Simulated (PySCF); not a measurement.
# C4N4Ni: ligand-field states, spin distribution, part 2 of 2

PySCF 2.14.0. Atoms count from 0. The steps go on from the part before.

## Step 4: Spin distribution: unrestricted DFT, spin states

What the job is given:

```
{"job": {"kind": "spin", "xc": "r2SCAN"}, "charge": 0, "metal": "Ni", "open_shell": "d6"}
Ni     0.000000     0.000000     0.000000
N      1.004589     1.004589     1.004590
C      1.680089     1.680089     1.680090
N     -1.004589    -1.004589     1.004590
C     -1.680089    -1.680089     1.680090
N     -1.004589     1.004589    -1.004590
C     -1.680089     1.680089    -1.680090
N      1.004589    -1.004589    -1.004590
C      1.680089    -1.680089    -1.680090
```

With the program's defaults for keys left out, this is: unrestricted DFT energies of the spin multiplicities at one geometry, beside CASSCF and NEVPT2 of the metal shell.

Output:

```text
multiplicity 5
final grid: 101840 points
cycle   1  E = -1889.4443999451  dE =  1.856e+00  |g| = 2.755e+00  |ddm| = 1.844e+00
cycle   2  E = -1855.2852063689  dE =  3.416e+01  |g| = 8.044e+00  |ddm| = 4.600e+00
cycle   3  E = -1889.8177167585  dE = -3.453e+01  |g| = 2.090e+00  |ddm| = 4.559e+00
cycle   4  E = -1887.4853674710  dE =  2.332e+00  |g| = 2.979e+00  |ddm| = 2.522e+00
cycle   5  E = -1889.6836539107  dE = -2.198e+00  |g| = 2.614e+00  |ddm| = 1.479e+00
cycle   6  E = -1890.5933759015  dE = -9.097e-01  |g| = 1.744e+00  |ddm| = 3.884e-01
cycle   7  E = -1891.4366899431  dE = -8.433e-01  |g| = 2.102e-01  |ddm| = 1.115e+00
cycle   8  E = -1891.4480303333  dE = -1.134e-02  |g| = 9.883e-02  |ddm| = 2.200e-01
cycle   9  E = -1891.4496613687  dE = -1.631e-03  |g| = 6.141e-02  |ddm| = 3.151e-02
cycle  10  E = -1891.4502867551  dE = -6.254e-04  |g| = 3.350e-02  |ddm| = 2.156e-02
cycle  11  E = -1891.4500003561  dE =  2.864e-04  |g| = 2.389e-02  |ddm| = 6.375e-02
cycle  12  E = -1891.4499656127  dE =  3.474e-05  |g| = 2.486e-02  |ddm| = 1.216e-01
cycle  13  E = -1891.4505851455  dE = -6.195e-04  |g| = 1.189e-03  |ddm| = 6.203e-02
cycle  14  E = -1891.4504559764  dE =  1.292e-04  |g| = 1.126e-02  |ddm| = 2.991e-02
cycle  15  E = -1891.4505860275  dE = -1.301e-04  |g| = 3.689e-04  |ddm| = 2.867e-02
cycle  16  E = -1891.4505829693  dE =  3.058e-06  |g| = 1.814e-03  |ddm| = 4.877e-03
cycle  17  E = -1891.4505859228  dE = -2.954e-06  |g| = 6.407e-04  |ddm| = 5.830e-03
cycle  18  E = -1891.4505863036  dE = -3.808e-07  |g| = 3.491e-04  |ddm| = 2.283e-03
converged SCF energy = -1891.4505863036
multiplicity 3
final grid: 101840 points
cycle   1  E = -1889.3771473359  dE =  1.907e+00  |g| = 2.679e+00  |ddm| = 1.883e+00
cycle   2  E = -1852.1307150674  dE =  3.725e+01  |g| = 8.233e+00  |ddm| = 4.677e+00
cycle   3  E = -1891.1196021520  dE = -3.899e+01  |g| = 1.045e+00  |ddm| = 4.442e+00
cycle   4  E = -1890.2020392083  dE =  9.176e-01  |g| = 1.759e+00  |ddm| = 1.714e+00
cycle   5  E = -1891.3413771128  dE = -1.139e+00  |g| = 5.655e-01  |ddm| = 1.454e+00
cycle   6  E = -1891.3371522034  dE =  4.225e-03  |g| = 3.906e-01  |ddm| = 1.109e+00
cycle   7  E = -1891.3909703816  dE = -5.382e-02  |g| = 3.475e-01  |ddm| = 1.074e+00
cycle   8  E = -1891.4319885052  dE = -4.102e-02  |g| = 2.545e-01  |ddm| = 9.027e-01
cycle   9  E = -1891.4341002478  dE = -2.112e-03  |g| = 1.853e-01  |ddm| = 8.022e-01
cycle  10  E = -1891.4243386414  dE =  9.762e-03  |g| = 1.870e-01  |ddm| = 8.874e-01
cycle  11  E = -1891.4394224293  dE = -1.508e-02  |g| = 1.419e-01  |ddm| = 6.000e-01
cycle  12  E = -1891.4320093251  dE =  7.413e-03  |g| = 1.635e-01  |ddm| = 8.006e-01
cycle  13  E = -1891.3974889330  dE =  3.452e-02  |g| = 2.505e-01  |ddm| = 9.889e-01
cycle  14  E = -1891.4543942847  dE = -5.691e-02  |g| = 7.441e-02  |ddm| = 9.798e-01
cycle  15  E = -1891.4571672855  dE = -2.773e-03  |g| = 5.347e-02  |ddm| = 2.083e-01
cycle  16  E = -1891.4576422225  dE = -4.749e-04  |g| = 4.514e-02  |ddm| = 3.530e-02
cycle  17  E = -1891.4592076304  dE = -1.565e-03  |g| = 2.593e-02  |ddm| = 1.009e-01
cycle  18  E = -1891.4590090541  dE =  1.986e-04  |g| = 2.876e-02  |ddm| = 3.033e-02
cycle  19  E = -1891.4595211905  dE = -5.121e-04  |g| = 1.456e-02  |ddm| = 4.586e-02
cycle  20  E = -1891.4594504654  dE =  7.073e-05  |g| = 1.765e-02  |ddm| = 8.113e-02
cycle  21  E = -1891.4597024996  dE = -2.520e-04  |g| = 6.150e-03  |ddm| = 3.326e-02
cycle  22  E = -1891.4597241048  dE = -2.161e-05  |g| = 3.175e-03  |ddm| = 1.156e-02
cycle  23  E = -1891.4597291546  dE = -5.050e-06  |g| = 1.682e-03  |ddm| = 4.820e-03
cycle  24  E = -1891.4597290980  dE =  5.656e-08  |g| = 2.091e-03  |ddm| = 6.502e-03
cycle  25  E = -1891.4597306902  dE = -1.592e-06  |g| = 1.226e-03  |ddm| = 5.753e-03
cycle  26  E = -1891.4597298827  dE =  8.075e-07  |g| = 1.488e-03  |ddm| = 6.209e-03
cycle  27  E = -1891.4597320010  dE = -2.118e-06  |g| = 5.046e-04  |ddm| = 4.091e-03
cycle  28  E = -1891.4597315525  dE =  4.485e-07  |g| = 8.166e-04  |ddm| = 3.158e-03
converged SCF energy = -1891.4597315525
multiplicity 1
final grid: 101840 points
cycle   1  E = -1889.0277830146  dE =  2.191e+00  |g| = 2.807e+00  |ddm| = 2.053e+00
cycle   2  E = -1847.6735074514  dE =  4.135e+01  |g| = 8.602e+00  |ddm| = 5.010e+00
cycle   3  E = -1889.8257396934  dE = -4.215e+01  |g| = 2.411e+00  |ddm| = 4.719e+00
cycle   4  E = -1889.9676715638  dE = -1.419e-01  |g| = 1.913e+00  |ddm| = 2.226e+00
cycle   5  E = -1891.2031034916  dE = -1.235e+00  |g| = 8.181e-01  |ddm| = 1.735e+00
cycle   6  E = -1890.5786102191  dE =  6.245e-01  |g| = 1.363e+00  |ddm| = 1.788e+00
cycle   7  E = -1891.2769859911  dE = -6.984e-01  |g| = 5.709e-01  |ddm| = 1.667e+00
cycle   8  E = -1890.7048225481  dE =  5.722e-01  |g| = 1.301e+00  |ddm| = 1.673e+00
cycle   9  E = -1890.8898992217  dE = -1.851e-01  |g| = 1.104e+00  |ddm| = 1.625e-01
cycle  10  E = -1890.7073086778  dE =  1.826e-01  |g| = 1.254e+00  |ddm| = 1.484e+00
cycle  11  E = -1890.9664693778  dE = -2.592e-01  |g| = 1.102e+00  |ddm| = 1.416e+00
cycle  12  E = -1891.2045442403  dE = -2.381e-01  |g| = 7.343e-01  |ddm| = 1.484e+00
cycle  13  E = -1891.1503269962  dE =  5.422e-02  |g| = 8.069e-01  |ddm| = 2.788e-01
cycle  14  E = -1891.1862489430  dE = -3.592e-02  |g| = 6.603e-01  |ddm| = 3.155e-01
cycle  15  E = -1891.3067553163  dE = -1.205e-01  |g| = 4.704e-01  |ddm| = 1.414e+00
cycle  16  E = -1891.2126738945  dE =  9.408e-02  |g| = 5.766e-01  |ddm| = 1.528e+00
cycle  17  E = -1891.3037426056  dE = -9.107e-02  |g| = 3.718e-01  |ddm| = 1.565e+00
cycle  18  E = -1891.3433325128  dE = -3.959e-02  |g| = 3.588e-01  |ddm| = 1.435e+00
cycle  19  E = -1891.3683609698  dE = -2.503e-02  |g| = 2.425e-01  |ddm| = 1.347e+00
cycle  20  E = -1891.3775462050  dE = -9.185e-03  |g| = 2.309e-01  |ddm| = 1.400e+00
cycle  21  E = -1891.3673662657  dE =  1.018e-02  |g| = 2.821e-01  |ddm| = 1.413e+00
cycle  22  E = -1891.3861576520  dE = -1.879e-02  |g| = 2.300e-01  |ddm| = 1.093e+00
cycle  23  E = -1891.4284310629  dE = -4.227e-02  |g| = 1.797e-01  |ddm| = 9.961e-01
cycle  24  E = -1891.4350832597  dE = -6.652e-03  |g| = 1.140e-01  |ddm| = 2.670e-01
cycle  25  E = -1891.4337613284  dE =  1.322e-03  |g| = 1.411e-01  |ddm| = 1.132e-01
cycle  26  E = -1891.4389426313  dE = -5.181e-03  |g| = 1.065e-01  |ddm| = 1.516e-01
cycle  27  E = -1891.4297760677  dE =  9.167e-03  |g| = 1.500e-01  |ddm| = 2.432e-01
cycle  28  E = -1891.4304214088  dE = -6.453e-04  |g| = 1.442e-01  |ddm| = 5.655e-01
cycle  29  E = -1891.4433576248  dE = -1.294e-02  |g| = 8.125e-02  |ddm| = 2.756e-01
cycle  30  E = -1891.4439250638  dE = -5.674e-04  |g| = 5.080e-02  |ddm| = 1.474e-01
cycle  31  E = -1891.4461029795  dE = -2.178e-03  |g| = 2.591e-02  |ddm| = 1.295e-01
cycle  32  E = -1891.4461240433  dE = -2.106e-05  |g| = 3.387e-02  |ddm| = 8.905e-02
cycle  33  E = -1891.4471160805  dE = -9.920e-04  |g| = 2.452e-02  |ddm| = 7.988e-02
cycle  34  E = -1891.4474806132  dE = -3.645e-04  |g| = 1.862e-02  |ddm| = 5.305e-02
cycle  35  E = -1891.4476725708  dE = -1.920e-04  |g| = 1.642e-02  |ddm| = 3.069e-02
cycle  36  E = -1891.4481224359  dE = -4.499e-04  |g| = 1.696e-02  |ddm| = 9.232e-02
cycle  37  E = -1891.4483242151  dE = -2.018e-04  |g| = 1.516e-02  |ddm| = 4.901e-02
cycle  38  E = -1891.4480168230  dE =  3.074e-04  |g| = 4.814e-02  |ddm| = 1.058e-01
cycle  39  E = -1891.4480925221  dE = -7.570e-05  |g| = 3.010e-02  |ddm| = 6.925e-02
cycle  40  E = -1891.4489317883  dE = -8.393e-04  |g| = 8.666e-03  |ddm| = 6.407e-02
SCF not converged, last energy = -1891.4489317883
restart with level shift 0.25
final grid: 101840 points
cycle   1  E = -1891.2448671434  dE = -2.627e-02  |g| = 8.727e-01  |ddm| = 7.171e-01
cycle   2  E = -1888.7846969413  dE =  2.460e+00  |g| = 3.599e+00  |ddm| = 1.238e+00
cycle   3  E = -1890.9571884970  dE = -2.172e+00  |g| = 1.385e+00  |ddm| = 5.852e-01
cycle   4  E = -1891.3943515953  dE = -4.372e-01  |g| = 2.767e-01  |ddm| = 3.697e-01
cycle   5  E = -1891.4173989478  dE = -2.305e-02  |g| = 6.390e-02  |ddm| = 1.444e-01
cycle   6  E = -1891.4203288120  dE = -2.930e-03  |g| = 7.306e-02  |ddm| = 8.946e-02
cycle   7  E = -1891.4208949499  dE = -5.661e-04  |g| = 7.575e-02  |ddm| = 4.841e-02
cycle   8  E = -1891.4215668994  dE = -6.719e-04  |g| = 6.437e-02  |ddm| = 3.104e-02
cycle   9  E = -1891.4223809853  dE = -8.141e-04  |g| = 3.311e-02  |ddm| = 2.136e-02
cycle  10  E = -1891.4226515648  dE = -2.706e-04  |g| = 1.280e-02  |ddm| = 1.203e-02
cycle  11  E = -1891.4227165767  dE = -6.501e-05  |g| = 4.550e-03  |ddm| = 7.242e-03
cycle  12  E = -1891.4227338093  dE = -1.723e-05  |g| = 2.408e-03  |ddm| = 5.082e-03
cycle  13  E = -1891.4227365426  dE = -2.733e-06  |g| = 4.637e-03  |ddm| = 3.075e-03
cycle  14  E = -1891.4227405653  dE = -4.023e-06  |g| = 4.608e-03  |ddm| = 2.156e-03
cycle  15  E = -1891.4227458094  dE = -5.244e-06  |g| = 3.240e-03  |ddm| = 1.917e-03
cycle  16  E = -1891.4227488177  dE = -3.008e-06  |g| = 1.583e-03  |ddm| = 1.465e-03
cycle  17  E = -1891.4227499877  dE = -1.170e-06  |g| = 1.081e-03  |ddm| = 1.057e-03
cycle  18  E = -1891.4227503422  dE = -3.545e-07  |g| = 1.122e-03  |ddm| = 7.220e-04
cycle  19  E = -1891.4227506570  dE = -3.148e-07  |g| = 9.394e-04  |ddm| = 5.417e-04
level shift removed, Fock matrix diagonalised once more
converged SCF energy = -1891.4227506570
```

Wall time 8.3 min (1 thread of Arm Neoverse N1, shared host); peak memory 0.44 GiB.

Warnings kept with the result: spin contamination in a lower multiplicity.

## Step 5: Ligand-field states: state-averaged CASSCF (freeze False)

The job, as its differences from that of step 4:

```diff
@@ -1,2 +1,2 @@
-{"job": {"kind": "spin", "xc": "r2SCAN"}, "charge": 0, "metal": "Ni", "open_shell": "d6"}
+{"job": {"kind": "lf", "basis": {"metal": "x2c-TZVPall", "ligand": "x2c-SVPall"}, "nevpt": true, "freeze": false}, "charge": 0, "metal": "Ni", "open_shell": "d6"}
 Ni     0.000000     0.000000     0.000000
```

Method: state-averaged CASSCF of the metal d shell, SC-NEVPT2 on the averaged canonical orbitals, state-interaction spin-orbit coupling.

Output:

```text
basis functions 160, electrons 80, active (6e, 5o)
stage 1: DIIS on the effective Fock matrix, level shift 0.30
cycle   1  E = -1876.5313823040  dE = -1.877e+03  max|g| = 3.793e+00
cycle   2  E = -1882.8872778213  dE = -6.356e+00  max|g| = 1.895e+00
cycle   3  E = -1882.1824143669  dE =  7.049e-01  max|g| = 3.015e+00
cycle   4  E = -1886.0483062552  dE = -3.866e+00  max|g| = 9.436e-01
cycle   5  E = -1886.6517900530  dE = -6.035e-01  max|g| = 4.000e-01
cycle   6  E = -1885.6842748254  dE =  9.675e-01  max|g| = 1.248e+00
cycle   7  E = -1886.8030812594  dE = -1.119e+00  max|g| = 6.286e-01
cycle   8  E = -1886.4042279136  dE =  3.989e-01  max|g| = 8.768e-01
cycle   9  E = -1886.6370824048  dE = -2.329e-01  max|g| = 6.814e-01
cycle  10  E = -1885.9350816480  dE =  7.020e-01  max|g| = 9.512e-01
cycle  11  E = -1886.3829699504  dE = -4.479e-01  max|g| = 7.385e-01
cycle  12  E = -1885.8954177001  dE =  4.876e-01  max|g| = 9.153e-01
cycle  13  E = -1886.3193165511  dE = -4.239e-01  max|g| = 7.478e-01
cycle  14  E = -1885.7227174973  dE =  5.966e-01  max|g| = 9.710e-01
cycle  15  E = -1885.4832871182  dE =  2.394e-01  max|g| = 1.085e+00
stage 2: quasi-Newton rotations from the point of smallest gradient
cycle  17  E = -1887.0026330511  dE = -3.508e-01  max|g| = 2.741e-01
cycle  18  E = -1887.2864722308  dE = -2.838e-01  max|g| = 2.056e-01
cycle  20  E = -1887.5415407571  dE = -2.551e-01  max|g| = 1.358e-01
cycle  21  E = -1887.5774616481  dE = -3.592e-02  max|g| = 2.944e-01
cycle  24  E = -1887.6733095535  dE = -9.585e-02  max|g| = 8.086e-02
cycle  25  E = -1887.6860898374  dE = -1.278e-02  max|g| = 3.181e-02
cycle  26  E = -1887.6916895412  dE = -5.600e-03  max|g| = 1.167e-02
cycle  27  E = -1887.6923235468  dE = -6.340e-04  max|g| = 7.181e-03
cycle  28  E = -1887.6925937245  dE = -2.702e-04  max|g| = 4.380e-03
cycle  29  E = -1887.6926786802  dE = -8.496e-05  max|g| = 1.564e-03
cycle  30  E = -1887.6927042076  dE = -2.553e-05  max|g| = 9.166e-04
cycle  31  E = -1887.6927071440  dE = -2.936e-06  max|g| = 3.532e-04
cycle  32  E = -1887.6927074154  dE = -2.714e-07  max|g| = 7.471e-05
cycle  33  E = -1887.6927074616  dE = -4.620e-08  max|g| = 3.175e-05
cycle  34  E = -1887.6927074701  dE = -8.525e-09  max|g| = 1.389e-05
cycle  35  E = -1887.6927074710  dE = -9.352e-10  max|g| = 4.961e-06
converged average energy = -1887.6927074710

 mult deg   label        CASSCF/cm-1   NEVPT2/cm-1
   5   2   5E                  0.0           0.0
   3   3   3T1              7209.9        1459.9
   1   3   1T2             16008.4        9134.9
   1   2   1E              15202.9        9145.3
   5   3   5T2             11098.6       12383.0
   3   3   3T1             16280.9       12566.1
   3   3   3T2             17175.3       13522.4
   3   2   3E              16570.5       13887.2
   1   1   1A1             21740.3       14973.5
   3   1   3A1             20629.5       15273.2
   3   1   3A2             20475.4       15651.1
   3   2   3E              23876.7       19105.5
   1   3   1T2             23910.8       19973.3
   1   1   1A2             25026.2       20983.9
   1   3   1T1             26169.5       21653.3
   3   3   3T1             25777.1       22342.0
   1   2   1E              30206.3       22736.8
   3   3   3T2             27531.9       24471.9
   3   3   3T2             31454.6       26473.9
   3   3   3T1             28711.9       26704.5
   3   2   3E              31891.4       27057.9
   3   3   3T2             33677.4       31025.0
   1   3   1T2             40205.4       31190.1
   1   3   1T1             38699.7       31533.3
   1   1   1A1             42035.9       31696.3
   1   2   1E              35728.8       32687.2
   1   3   1T2             35356.0       32996.1
   3   3   3T1             36985.6       33442.6
   1   1   1A1             36937.5       33533.7
   3   1   3A2             51889.3       37230.2
   3   3   3T1             48182.1       37243.8
   1   3   1T2             45829.3       37876.9
   1   1   1A2             44685.8       37907.5
   1   3   1T1             46080.5       40385.0
   1   2   1E              55857.7       43303.4
   3   3   3T1             54934.3       43623.1
   1   3   1T1             55658.6       45020.8
   3   3   3T2             55975.8       45343.6
   1   3   1T2             65182.5       51473.8
   1   2   1E              74048.2       53092.1
   1   3   1T2             73785.5       53867.4
   1   1   1A1             62044.9       55317.0
   1   1   1A1             93908.5       63065.0

spin-orbit levels / cm-1
      0.00  x1  5E 0.88 3T1 0.12
     51.97  x3  5E 0.89 3T1 0.11
     85.76  x2  5E 0.88 3T1 0.12
    188.27  x3  5E 0.92 3T1 0.07
    308.45  x1  5E 1.00
   1672.55  x1  3T1 0.92 5E 0.07
   1672.56  x2  3T1 0.92 5E 0.07
   1782.18  x1  3T1 0.88 5E 0.12
   1782.19  x1  3T1 0.88 5E 0.12
   2124.24  x1  3T1 0.89 5E 0.11
   2124.25  x2  3T1 0.89 5E 0.11
   2261.14  x1  3T1 0.87 5E 0.12
   9272.33  x2  1T2 0.95
   9272.36  x1  1T2 0.95
   9314.68  x1  1E 0.96
   9314.71  x1  1E 0.96
  12108.11  x3  5T2 0.88 3T2 0.07
  12197.73  x1  5T2 0.64 3T1 0.29 3T2 0.05
  12197.75  x1  5T2 0.64 3T1 0.29 3T2 0.05
  12290.11  x1  5T2 0.80 3T1 0.11 3T2 0.09
  12290.14  x2  5T2 0.80 3T1 0.11 3T2 0.09
  12355.66  x1  3T1 0.61 5T2 0.36
  12355.67  x2  3T1 0.61 5T2 0.36
  12464.44  x1  5T2 0.66 3T1 0.33
  12529.49  x2  5T2 0.69 3T1 0.28 3T2 0.03
  12529.51  x1  5T2 0.69 3T1 0.28 3T2 0.03
  12759.63  x2  3T1 0.68 5T2 0.22 3T2 0.10
  13181.31  x1  5T2 0.63 3T1 0.33
  13181.32  x2  5T2 0.63 3T1 0.33
  13553.88  x2  3T1 0.58 5T2 0.36 3T2 0.04
```

Run time: 36 s. Hardware: 1 thread of Arm Neoverse N1, shared host; peak memory 0.42 GiB.

Warnings kept with the result: strongly covalent, metal-shell active space is small for this complex.

From this job:

```
             quantity     value
spin-orbit constant ζ  528 cm⁻¹
```

Powder susceptibility:

```
T (K)  χT (cm³ K/mol)  μ(eff)
    2           0.159    1.13
   20           1.520    3.49
  100           2.694    4.64
  300           2.860    4.78
```

## Step 6: The runs side by side

From the NEVPT2 states (cm⁻¹; the spread is that of the fitted one-electron ligand-field levels):

```
step       setting  ground state   next state  orbital spread  Racah B    ζ  μ(eff), 300 K
   2      as given            5E  3T1 at 1460           10599      590  528           4.78
   5  freeze False            5E  3T1 at 1460           10579      588  528           4.78
```

## Step 7: Outcome

What follows sums up all 2 parts.

| quantity | value |
| --- | --- |
| spin-orbit constant ζ (step 2, state-averaged CASSCF) | 528 cm⁻¹ |
| ground multiplicity, μ(eff) at 300 K (step 2, 4 donors at 1.74 Å) | 5, 4.78 μB |
| ground multiplicity, μ(eff) at 300 K (step 5, 4 donors at 1.74 Å) | 5, 4.78 μB |
| runs | 1 failed, 0 ended on unsound input |

In steps 2, 5 the ground spin is not settled: NEVPT2 puts multiplicity 5 lowest, 1460 cm⁻¹ below multiplicity 3, within the method's error. In step 2, χT goes from 0.16 at 2 K to 2.86 cm³ K/mol at 300 K, as higher levels fill or mix in. The bonding is strongly covalent, and an active space of the metal's shell alone is small for it, so these values are rough.
